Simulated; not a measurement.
**FrI (CsCl type): response to moved atoms and strain**

How does FrI (CsCl type) push back when it is distorted? Each run changes the relaxed cell in one way. This structure was made by substitution into a known type, so it needn't be the compound's stable form.

Program: an electronic-structure code. Level of theory: DFT PBE, scalar-relativistic, plane waves, PAW. These are calculated values, not measurements.

2 further runs of the same task are left out: 2 that didn't finish.

## (1) The system as given

The structure is cubic, space group Pm-3m (No. 221). Conventional cell: a = 4.740 Å, b = 4.740 Å, c = 4.740 Å, α = 90.00°, β = 90.00°, γ = 90.00°. Around Fr (site symmetry m-3m) lie 8 I at 4.11 Å. I (site symmetry m-3m) has 8 Fr at 4.11 Å as nearest neighbours.

Structure file:

```
CELL_PARAMETERS angstrom
4.74022 0.00000 0.00000
0.00000 4.74022 0.00000
0.00000 0.00000 4.74022
ATOMIC_POSITIONS crystal
Fr 0.00000 0.00000 0.00000
I 0.50000 0.50000 0.50000
```

This cell comes from an earlier session at PBE: 53.256 Å³/atom at 0.01 GPa, on a 6×6×6 mesh.

The changes: atom 1 (Fr) moved 0.2 Å along x; atom 1 (Fr) moved 0.02 Å along z; strain e6 = -0.02, atoms carried along; strain e3 = -0.02, atoms carried along; all atoms moved at random (σ = 0.03 Å), cell strained at random (1 %); all atoms moved at random (σ = 0.03 Å), cell strained at random (1 %).

## (2) Atom 1 (Fr) moved 0.2 Å along x

input.yaml

```yaml
crystal:
  lattice:
    - [4.7402210059, 0.0, 0.0]
    - [0.0, 4.7402210059, 0.0]
    - [0.0, 0.0, 4.7402210059]
  atoms:
    - { symbol: Fr, position: [0.0421921256, 0.0, 0.0] }
    - { symbol: I, position: [0.5, 0.5, 0.5] }
basis:
  ecutwfc: 600
  ecutrho_ratio: 5
kpoints:
  mp_grid: { grid: [6, 6, 6] }
hamiltonian:
  xc: pbe
scf:
  occupations: { method: gaussian, width: 0.05 }
output:
  forces: true
  stress: true
  eigenvalues: true
  write_density: true
  write_potential: true
  elf: true
  volumetric_format: npy
```

Started as:

```bash
$ dft run input.yaml --threads 2 --pin off --max-ram 3072MiB --backend cpu --events-out ev --progress --plain --runs-dir out
```

Standard output (excerpt; [...] marks lines left out):

```text
Warning: RAYON_NUM_THREADS=2 ignored (pool sized by the plan → 2); use --threads N
[...]
Pseudopotentials: kind: paw
Pseudopotential: Fr, paw, valence charge 19, recommended cutoff 480 eV (normal), Fr.paw
Pseudopotential: I, paw, valence charge 17, recommended cutoff 420 eV (normal), I.paw
Functional definition: PBE
[...]
Crystal: 2 atoms, lattice volume = 106.511 Å³
Basis set: ecut = 600 eV, 3575 PW (Γ), exchange–correlation on 90×90×90 points (8 copies of the dense FFT grid, shifted against one another)
Bands: 22, of which v1, the nominal top of the filled ones, is band 18 counted from 1 (17 counted from 0)
Symmetry: 8 space group operations
Space group: P4mm (ITA 99), of the structure as read, at distance tolerance 4.7e-5 Å
k-points: 40 of 216 (time reversal used)
[...]
SCF iter   1: F=—  HF=-22234.243454 eV  |F-HF|=—  |Δ(HF+E_count)|=         —  Δρ=6.22e-2  dr2=1.09e1  ethr=3.10e-3  ⟨swp⟩=7.9  Hψ=4771  notcnv=0
[...]
SCF iter   8: F=-22230.013662 eV  HF=-22230.013662 eV  |F-HF|=2.47e-8  |Δ(HF+E_count)|=   8.53e-7  Δρ=6.62e-6  dr2=5.77e-8  ethr=2.78e-10  ⟨swp⟩=14.2  Hψ=8670  notcnv=0
[...]
SCF converged after 8 iterations
Free energy (F): -22230.013662 eV
[...]
E sigma→0 (E₀):  -22230.013662 eV
Fermi energy:    6.021041 eV
[...]
--- Forces (eV/Å), atoms counted from 1 ---
  atom   1  Fr    -0.10509030    -0.00000000     0.00000000
  atom   2  I      0.10495737     0.00000000     0.00000000
[...]
--- Stress (GPa, compression-positive) ---
        0.087429      -0.000000       0.000000
       -0.000000       0.120614       0.000000
        0.000000       0.000000       0.120614
  P = ⅓ Tr σ = 0.1096 GPa (1.096 kbar)
--- Band table (eV; the first three rows and the last of 40) ---
  k-point 0: bands = ["-46.9541", "-46.9528", "-46.9516", "-46.9516", "-46.9506", "-38.4102", "-38.4097", "-38.4097", "-38.4090", "-38.4085", "-17.9533", "-6.1133", "-1.6261", "-1.6261", "-1.6220", "4.3258", "4.3414", "4.3414", "7.6731", "8.7721", "8.8397", "12.4396"]
[...]
```

It took 13 s on 2 threads of Arm Neoverse V1, shared host; peak memory 0.58 GiB.

Result: volume 53.256 Å³/atom, pressure 0.11 GPa, gap on the mesh 3.30 eV.

Forces on the atoms, as numbers:

```tsv
atom	x (eV/Å)	y (eV/Å)	z (eV/Å)
Fr1	-0.105	0.000	0.000
I2	0.105	0.000	0.000
```

Density in a lattice plane of the grid's cell (edges 4.74 and 4.74 Å, at 0.000 of the third edge), which holds Fr.

Ten even steps from ' ' (-0.13 e/Å³) to '@' (35.19 e/Å³):
```
..::..::..                                  ..::
::::::..                                      ..
                                                
                                                
                                                
                                                
                                                
                                                
                                                
                                                
                                                
                                                
                                                
                                                
                                                
                                                
                                                
::::::..                                      ..
..::..::..                                  ..::
::@@::::..                                  ..::
```
Columns run along the first of these edges and rows up along the second, over one cell in 24 and 20 even steps from the bottom left corner. Atoms in the plane (fractional): Fr at (0.04, 0.00).

ELF in the same plane.

Ten even steps from ' ' (0.00) to '@' (0.76):
```
      ..++%%@@@@@@**--          --##@@@@@@%%++..
::::::++##@@@@@@%%++::          ::++%%@@@@@@##++
##**##%%@@@@@@%%**--..          ..--##@@@@@@@@%%
@@@@@@@@@@@@%%**--..              ..==##@@@@@@@@
@@@@@@@@@@%%**--..                  ..==##%%@@@@
%%@@%%%%**==::..                      ..--**##%%
++++++==::..                            ..::--++
........                                    ....
                                                
                                                
                                                
........                                    ....
++++++==::..                            ..::--++
%%@@%%%%**==::..                      ..--**##%%
@@@@@@@@@@%%**--..                  ..==##%%@@@@
@@@@@@@@@@@@%%**--..              ..==##@@@@@@@@
##**##%%@@@@@@%%**--..          ..--##@@@@@@@@%%
::::::++##@@@@@@%%++::          ::++%%@@@@@@##++
      ..++%%@@@@@@**--          --##@@@@@@%%++..
        ==%%@@@@@@##--          --##@@@@@@%%==  
```
Columns run along the first of these edges and rows up along the second, over one cell in 24 and 20 even steps from the bottom left corner. Atoms in the plane (fractional): Fr at (0.04, 0.00).

Both are smooth fields of the valence electrons: close to the nuclei they are not physical.

The highest ELF values outside the cores: 0.79 beside I, off the lines to its neighbours, 1.4 Å from I; 0.76 beside Fr, off the lines to its neighbours, 1.2 Å from Fr.

ELF in the plane through atom 1 (Fr) and two of its nearest I neighbours, 7.2 Å on a side, that atom in the middle and its first bond to the right.

Ten even steps from ' ' (0.00) to '@' (0.78):
```
%%--    ::##@@%%::  --@@@@%%++::::--**%%@@@@==  ..
@@##++++##@@@@##::  --%%@@@@##**++**%%@@@@%%--    
@@@@@@@@@@@@%%==    ::**@@@@@@%%%%%%@@@@%%++::    
==**##%%%%**==..      ::==**%%@@@@@@@@##==..      
    ........              ....--======::      ..::
--..              ::--==--::..            ..==##%%
@@%%++::      ..==##@@@@@@@@%%**::      ::**@@@@@@
@@@@@@**::    ==%%@@@@%%%%%%@@@@##::  ..++@@@@%%%%
%%@@@@%%--  ..**@@@@**::..::##@@%%==  ..##@@@@##++
**%%@@@@==  ..**@@%%==      ==%%@@++..::##@@%%**--
##%%@@@@==  ..++@@@@##::..::**@@%%==  ..##@@@@##++
%%@@@@%%--    --%%@@@@%%%%%%@@@@%%::  ..**@@@@%%%%
@@@@%%++..      --##%%@@@@@@@@##==..    --**%%@@@@
%%##==..          ..::==++++==::          ..::==**
--..      ..::::::..                    ....      
      ..==##%%%%%%##++--..        ..==**####**++--
    ::**@@@@@@@@@@@@@@%%**::    ..++%%@@@@@@@@@@%%
  ..++@@@@@@%%##%%%%@@@@%%==    --%%@@@@##++++##@@
  ..**@@@@##**====**%%@@@@**..  ==%%@@##::    --%%
```
Atoms in the plane (Å from the middle): Fr (0.0, 0.0).

## (3) Atom 1 (Fr) moved 0.02 Å along z

Changes to input.yaml since step 2:

```diff
@@ -6,3 +6,3 @@
   atoms:
-    - { symbol: Fr, position: [0.0421921256, 0.0, 0.0] }
+    - { symbol: Fr, position: [0.0, 0.0, 0.0042192126] }
     - { symbol: I, position: [0.5, 0.5, 0.5] }
@@ -21,5 +21 @@
   eigenvalues: true
-  write_density: true
-  write_potential: true
-  elf: true
-  volumetric_format: npy
```

Started as:

```bash
$ dft run input.yaml --threads 2 --pin off --max-ram 3072MiB --backend cpu --events-out ev --progress --plain --runs-dir out
```

Standard output:

```text
Warning: RAYON_NUM_THREADS=2 ignored (pool sized by the plan → 2); use --threads N
Engine: dft, aarch64-unknown-linux-gnu
[... 4 set-up lines as earlier in the session ...]
  parameter kappa = 0.804
  parameter beta = 0.06672455060314922
  exchange = pbe_x(kappa = kappa, mu = beta*pi^2/3)
  correlation = pbe_c(beta = beta)
Crystal: 2 atoms, lattice volume = 106.511 Å³
Basis set: ecut = 600 eV, 3575 PW (Γ), exchange–correlation on 90×90×90 points (8 copies of the dense FFT grid, shifted against one another)
Bands: 22, of which v1, the nominal top of the filled ones, is band 18 counted from 1 (17 counted from 0)
[... 2 set-up lines as earlier in the session ...]
k-points: 40 of 216 (time reversal used)
Non-local potential: Fr, projectors of the file, l = 0: 3, l = 1: 3, l = 2: 3, l = 3: 3
Non-local potential: I, projectors of the file, l = 0: 2, l = 1: 2, l = 2: 2, l = 3: 2
PAW form: soft (Blöchl's): semilocal exchange-correlation on the pseudo side does not see the compensation charge
PAW one-centre angular grid: Fr, 590 points (default); XC on 64 Gauss nodes
PAW one-centre angular grid: I, 590 points (default); XC on 64 Gauss nodes
Initial density: superposition of atomic densities (chi_scale 0.1, normalization cell, long waves kept (reshape's long-wave potential 0.00 eV rms))
Initial wavefunctions: pseudopotential atomic-orbital guess
Functional: x = pbe(κ = 0.804, μ = 0.2195149727645171), c = pbe(β = 0.06672455060314922)
SCF iter   1: F=—  HF=-22234.256540 eV  |F-HF|=—  |Δ(HF+E_count)|=         —  Δρ=6.23e-2  dr2=1.09e1  ethr=3.10e-3  ⟨swp⟩=7.9  Hψ=4741  notcnv=0
preconditioner: auto → Resta (q_TF=auto, 2.277 Å⁻¹)  ε∞=2.9  [insulator: Δε(μ)=0.661 eV  Ē_g=9.887 eV  σ=0.050 eV  W_gap=1.00  n_scr=18 (ndim 8)  ℏωp=13.5 eV  f_vac=0.000  D(μ)=0.00/eV (n_scr^D=0)  ε∞_Penn≈2.9]
SCF iter   2: F=—  HF=-22230.478213 eV  |F-HF|=—  |Δ(HF+E_count)|=    3.78e0  Δρ=1.88e-2  dr2=1.08e0  ethr=3.10e-3  ⟨swp⟩=4.9  Hψ=2484  notcnv=0
SCF iter   3: F=—  HF=-22230.026848 eV  |F-HF|=—  |Δ(HF+E_count)|=   4.51e-1  Δρ=5.82e-3  dr2=6.55e-2  ethr=3.00e-3  ⟨swp⟩=3.5  Hψ=1552  notcnv=0
SCF iter   4: F=—  HF=-22230.021598 eV  |F-HF|=—  |Δ(HF+E_count)|=   5.25e-3  Δρ=1.81e-3  dr2=5.35e-3  ethr=1.82e-4  ⟨swp⟩=3.9  Hψ=1878  notcnv=0  defer=1
SCF iter   5: F=—  HF=-22230.023742 eV  |F-HF|=—  |Δ(HF+E_count)|=   2.14e-3  Δρ=4.12e-4  dr2=2.04e-4  ethr=1.49e-5  ⟨swp⟩=2.0  Hψ=1366  notcnv=0
SCF iter   6: F=—  HF=-22230.023958 eV  |F-HF|=—  |Δ(HF+E_count)|=   2.15e-4  Δρ=9.71e-5  dr2=1.43e-5  ethr=5.67e-7  ⟨swp⟩=2.0  Hψ=1400  notcnv=0
SCF iter   7: F=—  HF=-22230.023984 eV  |F-HF|=—  |Δ(HF+E_count)|=   2.68e-5  Δρ=2.28e-5  dr2=7.76e-7  ethr=3.96e-8  ⟨swp⟩=2.0  Hψ=1160  notcnv=0
SCF iter   8: F=-22230.023985 eV  HF=-22230.023985 eV  |F-HF|=3.33e-8  |Δ(HF+E_count)|=   8.59e-7  Δρ=5.29e-6  dr2=4.43e-8  ethr=2.78e-10  ⟨swp⟩=9.6  Hψ=5616  notcnv=0
SCF 1 converged in 8 iterations: F = -22230.023985 eV  dr2 = 4.43e-8
SCF converged after 8 iterations
Free energy (F): -22230.023985 eV
Harris-Foulkes:  -22230.023985 eV  (|F-HF|=3.33e-8)
Internal energy: -22230.023985 eV  (E = F + TS)
E sigma→0 (E₀):  -22230.023985 eV
Fermi energy:    6.023024 eV
--- Per-component energies (eV) ---
  E_band       = -889.113015
  E_kinetic    = 446.937226
  E_local      = -4769.532620  (includes V_loc(G=0)·N_el)
  E_nonlocal   = 271.356707
  E_hartree    = 2142.888367
  E_xc         = -713.179020
  E_vxc        = -297.065155  (∫ρ·V_xc dr)
  E_paw        = -16020.492372  (= ΣΔE_a)
  E_vpaw       = -826.587248  (= ΣTr[D̂ρ^β])
  E_aug_tail   = 0.000189  (compensation charges beyond the density's cutoff)
  E_ewald      = -3588.002463
  E_smearing   = -0.000000  (= −TS)
  E_closure    = -0.000000  (closes the sum)
  Σ components = -22230.023985   (vs F -22230.023985, Δ=0.00e0)
--- Forces (eV/Å), atoms counted from 1 ---
  atom   1  Fr     0.00000000     0.00000000    -0.01032965
  atom   2  I     -0.00000000     0.00000000     0.01032012
  max |Σ_I F_I| component: 9.53e-6 eV/Å
--- Stress (GPa, compression-positive) ---
        0.010792       0.000000       0.000000
        0.000000       0.010792       0.000000
        0.000000       0.000000       0.010482
  P = ⅓ Tr σ = 0.0107 GPa (0.107 kbar)
--- Band table (eV; the first three rows and the last of 40) ---
  k-point 0: bands = ["-46.9639", "-46.9639", "-46.9617", "-46.9617", "-46.9617", "-38.4068", "-38.4068", "-38.4068", "-38.4057", "-38.4057", "-17.9620", "-6.1053", "-1.6309", "-1.6309", "-1.6309", "4.3467", "4.3468", "4.3468", "7.6691", "8.7811", "8.7818", "12.4630"]
  k-point 1: bands = ["-46.9639", "-46.9639", "-46.9617", "-46.9617", "-46.9617", "-38.4068", "-38.4068", "-38.4068", "-38.4057", "-38.4057", "-17.9588", "-6.1017", "-1.6916", "-1.6132", "-1.6132", "3.9209", "4.3107", "4.3107", "8.2942", "8.9378", "9.3030", "12.3039"]
  k-point 2: bands = ["-46.9639", "-46.9639", "-46.9617", "-46.9617", "-46.9617", "-38.4068", "-38.4068", "-38.4068", "-38.4057", "-38.4056", "-17.9524", "-6.0952", "-1.8015", "-1.5772", "-1.5772", "3.2895", "4.2360", "4.2360", "9.3787", "9.5687", "10.4427", "11.7466"]
  k-point 39: bands = ["-46.9638", "-46.9638", "-46.9617", "-46.9617", "-46.9617", "-38.4069", "-38.4069", "-38.4069", "-38.4056", "-38.4056", "-17.9255", "-5.9017", "-1.9055", "-1.9055", "-1.9055", "3.3192", "3.3193", "3.3193", "11.7217", "11.7217", "11.7245", "12.1905"]
```

It took 9.4 s on 2 threads of Arm Neoverse V1, shared host; peak memory 0.58 GiB.

This gives: volume 53.256 Å³/atom, pressure 0.01 GPa, gap on the mesh 3.29 eV.

## (4) Strain e6 = -0.02, atoms carried along

input.yaml

```yaml
crystal:
  lattice:
    - [4.7402210059, -0.0474022101, 0.0]
    - [-0.0474022101, 4.7402210059, 0.0]
    - [0.0, 0.0, 4.7402210059]
  atoms:
    - { symbol: Fr, position: [0.0, 0.0, 0.0] }
    - { symbol: I, position: [0.5, 0.5, 0.5] }
basis:
  ecutwfc: 600
  ecutrho_ratio: 5
kpoints:
  mp_grid: { grid: [6, 6, 6] }
hamiltonian:
  xc: pbe
scf:
  occupations: { method: gaussian, width: 0.05 }
output:
  forces: true
  stress: true
  eigenvalues: true
```

Started as:

```bash
$ dft run input.yaml --threads 2 --pin off --max-ram 3072MiB --backend cpu --events-out ev --progress --plain --runs-dir out
```

Standard output:

```text
Warning: RAYON_NUM_THREADS=2 ignored (pool sized by the plan → 2); use --threads N
[... 9 set-up lines as earlier in the session ...]
Crystal: 2 atoms, lattice volume = 106.501 Å³
Basis set: ecut = 600 eV, 3575 PW (Γ), exchange–correlation on 90×90×90 points (8 copies of the dense FFT grid, shifted against one another)
Bands: 22, of which v1, the nominal top of the filled ones, is band 18 counted from 1 (17 counted from 0)
[... 1 set-up line as earlier in the session ...]
Space group: Cmmm (ITA 65), of the structure as read, at distance tolerance 4.7e-5 Å
k-points: 52 of 216
[... 8 set-up lines as earlier in the session ...]
SCF iter   1: F=—  HF=-22234.255600 eV  |F-HF|=—  |Δ(HF+E_count)|=         —  Δρ=6.23e-2  dr2=1.09e1  ethr=3.10e-3  ⟨swp⟩=7.7  Hψ=6174  notcnv=0
preconditioner: auto → Resta (q_TF=auto, 2.277 Å⁻¹)  ε∞=2.9  [insulator: Δε(μ)=0.662 eV  Ē_g=9.886 eV  σ=0.050 eV  W_gap=1.00  n_scr=18 (ndim 8)  ℏωp=13.5 eV  f_vac=0.000  D(μ)=0.00/eV (n_scr^D=0)  ε∞_Penn≈2.9]
SCF iter   2: F=—  HF=-22230.477671 eV  |F-HF|=—  |Δ(HF+E_count)|=    3.78e0  Δρ=1.88e-2  dr2=1.08e0  ethr=3.10e-3  ⟨swp⟩=4.9  Hψ=3208  notcnv=0
SCF iter   3: F=—  HF=-22230.026315 eV  |F-HF|=—  |Δ(HF+E_count)|=   4.51e-1  Δρ=5.82e-3  dr2=6.55e-2  ethr=3.01e-3  ⟨swp⟩=3.6  Hψ=2075  notcnv=0  defer=1
SCF iter   4: F=—  HF=-22230.021136 eV  |F-HF|=—  |Δ(HF+E_count)|=   5.18e-3  Δρ=1.82e-3  dr2=5.37e-3  ethr=1.82e-4  ⟨swp⟩=3.9  Hψ=2448  notcnv=0  defer=3
SCF iter   5: F=—  HF=-22230.023277 eV  |F-HF|=—  |Δ(HF+E_count)|=   2.14e-3  Δρ=4.09e-4  dr2=2.01e-4  ethr=1.49e-5  ⟨swp⟩=2.0  Hψ=1774  notcnv=0
SCF iter   6: F=—  HF=-22230.023493 eV  |F-HF|=—  |Δ(HF+E_count)|=   2.16e-4  Δρ=9.70e-5  dr2=1.42e-5  ethr=5.59e-7  ⟨swp⟩=2.0  Hψ=1820  notcnv=0
SCF iter   7: F=—  HF=-22230.023520 eV  |F-HF|=—  |Δ(HF+E_count)|=   2.72e-5  Δρ=2.28e-5  dr2=7.70e-7  ethr=3.95e-8  ⟨swp⟩=2.0  Hψ=1520  notcnv=0
SCF iter   8: F=-22230.023521 eV  HF=-22230.023521 eV  |F-HF|=3.33e-8  |Δ(HF+E_count)|=   8.48e-7  Δρ=5.25e-6  dr2=4.40e-8  ethr=2.78e-10  ⟨swp⟩=9.5  Hψ=7283  notcnv=0
SCF 1 converged in 8 iterations: F = -22230.023521 eV  dr2 = 4.40e-8
SCF converged after 8 iterations
Free energy (F): -22230.023521 eV
Harris-Foulkes:  -22230.023521 eV  (|F-HF|=3.33e-8)
Internal energy: -22230.023521 eV  (E = F + TS)
E sigma→0 (E₀):  -22230.023521 eV
Fermi energy:    6.024058 eV
--- Per-component energies (eV) ---
  E_band       = -889.071658
  E_kinetic    = 446.942601
  E_local      = -4769.555880  (includes V_loc(G=0)·N_el)
  E_nonlocal   = 271.357658
  E_hartree    = 2142.919270
  E_xc         = -713.181435
  E_vxc        = -297.068412  (∫ρ·V_xc dr)
  E_paw        = -16020.492570  (= ΣΔE_a)
  E_vpaw       = -826.587506  (= ΣTr[D̂ρ^β])
  E_aug_tail   = 0.000179  (compensation charges beyond the density's cutoff)
  E_ewald      = -3588.013342
  E_smearing   = -0.000000  (= −TS)
  E_closure    = -0.000000  (closes the sum)
  Σ components = -22230.023521   (vs F -22230.023521, Δ=0.00e0)
--- Forces (eV/Å), atoms counted from 1 ---
  atom   1  Fr    -0.00000000     0.00000000     0.00000000
  atom   2  I      0.00000000     0.00000000     0.00000000
  max |Σ_I F_I| component: 3.94e-31 eV/Å
--- Stress (GPa, compression-positive) ---
        0.016334       0.085347       0.000000
        0.085347       0.016334       0.000000
        0.000000       0.000000       0.017457
  P = ⅓ Tr σ = 0.0167 GPa (0.167 kbar)
--- Band table (eV; the first three rows and the last of 52) ---
  k-point 0: bands = ["-46.9626", "-46.9622", "-46.9610", "-46.9596", "-46.9590", "-38.4062", "-38.4061", "-38.4060", "-38.4050", "-38.4049", "-17.9604", "-6.1048", "-1.6352", "-1.6295", "-1.6241", "4.3465", "4.3476", "4.3490", "7.6703", "8.7817", "8.7838", "12.4009"]
  k-point 1: bands = ["-46.9626", "-46.9622", "-46.9610", "-46.9595", "-46.9590", "-38.4062", "-38.4061", "-38.4060", "-38.4049", "-38.4049", "-17.9572", "-6.1011", "-1.6901", "-1.6166", "-1.6074", "3.9216", "4.3051", "4.3178", "8.2952", "8.9405", "9.3027", "12.2879"]
  k-point 2: bands = ["-46.9626", "-46.9622", "-46.9610", "-46.9595", "-46.9590", "-38.4062", "-38.4061", "-38.4060", "-38.4049", "-38.4049", "-17.9508", "-6.0948", "-1.7997", "-1.5785", "-1.5733", "3.2900", "4.2153", "4.2577", "9.3815", "9.5683", "10.4423", "11.7488"]
  k-point 51: bands = ["-46.9625", "-46.9621", "-46.9610", "-46.9596", "-46.9590", "-38.4062", "-38.4061", "-38.4060", "-38.4048", "-38.4048", "-17.9239", "-5.9015", "-1.9111", "-1.9035", "-1.8968", "3.3191", "3.3193", "3.3204", "11.6452", "11.7265", "11.8084", "12.1069"]
```

It took 7.8 s on 2 threads of Arm Neoverse V1, shared host; peak memory 0.65 GiB.

In short: volume 53.250 Å³/atom, pressure 0.02 GPa, gap on the mesh 3.29 eV.

## (5) Strain e3 = -0.02, atoms carried along

Changes to input.yaml since step 4:

```diff
@@ -2,5 +2,5 @@
   lattice:
-    - [4.7402210059, -0.0474022101, 0.0]
-    - [-0.0474022101, 4.7402210059, 0.0]
-    - [0.0, 0.0, 4.7402210059]
+    - [4.7402210059, 0.0, 0.0]
+    - [0.0, 4.7402210059, 0.0]
+    - [0.0, 0.0, 4.6454165858]
   atoms:
```

Started as:

```bash
$ dft run input.yaml --threads 2 --pin off --max-ram 3072MiB --backend cpu --events-out ev --progress --plain --runs-dir out
```

Standard output (excerpt; [...] marks lines left out):

```text
Warning: RAYON_NUM_THREADS=2 ignored (pool sized by the plan → 2); use --threads N
[...]
[... 4 set-up lines as earlier in the session ...]
[...]
Crystal: 2 atoms, lattice volume = 104.381 Å³
Basis set: ecut = 600 eV, 3487 PW (Γ), exchange–correlation on 90×90×90 points (8 copies of the dense FFT grid, shifted against one another)
Bands: 22, of which v1, the nominal top of the filled ones, is band 18 counted from 1 (17 counted from 0)
Symmetry: 16 space group operations
Space group: P4/mmm (ITA 123), of the structure as read, at distance tolerance 4.7e-5 Å
k-points: 40 of 216
[...]
SCF iter   1: F=—  HF=-22234.240284 eV  |F-HF|=—  |Δ(HF+E_count)|=         —  Δρ=6.28e-2  dr2=1.08e1  ethr=3.10e-3  ⟨swp⟩=7.7  Hψ=4715  notcnv=0
[...]
SCF iter   8: F=-22230.021225 eV  HF=-22230.021225 eV  |F-HF|=3.21e-8  |Δ(HF+E_count)|=   7.67e-7  Δρ=4.99e-6  dr2=3.78e-8  ethr=2.78e-10  ⟨swp⟩=9.1  Hψ=5598  notcnv=0
[...]
SCF converged after 8 iterations
Free energy (F): -22230.021225 eV
[...]
E sigma→0 (E₀):  -22230.021225 eV
Fermi energy:    6.263409 eV
[...]
--- Forces (eV/Å), atoms counted from 1 ---
  atom   1  Fr    -0.00000000     0.00000000     0.00000000
  atom   2  I      0.00000000     0.00000000     0.00000000
[...]
--- Stress (GPa, compression-positive) ---
        0.109136       0.000000       0.000000
        0.000000       0.109136       0.000000
        0.000000       0.000000       0.427630
  P = ⅓ Tr σ = 0.2153 GPa (2.153 kbar)
--- Band table (eV; the first three rows and the last of 40) ---
  k-point 0: bands = ["-46.7398", "-46.7368", "-46.7368", "-46.7368", "-46.7345", "-38.2289", "-38.2277", "-38.2260", "-38.2260", "-38.2239", "-17.7412", "-5.9405", "-1.4191", "-1.4191", "-1.3886", "4.5183", "4.5183", "4.5956", "7.9078", "8.9240", "8.9790", "12.5927"]
[...]
```

Wall time 6 s (2 threads of Arm Neoverse V1, shared host); peak memory 0.62 GiB.

This gives: volume 52.191 Å³/atom, pressure 0.22 GPa, mesh gap 3.29 eV.

(Continued in part 2 of 2.)
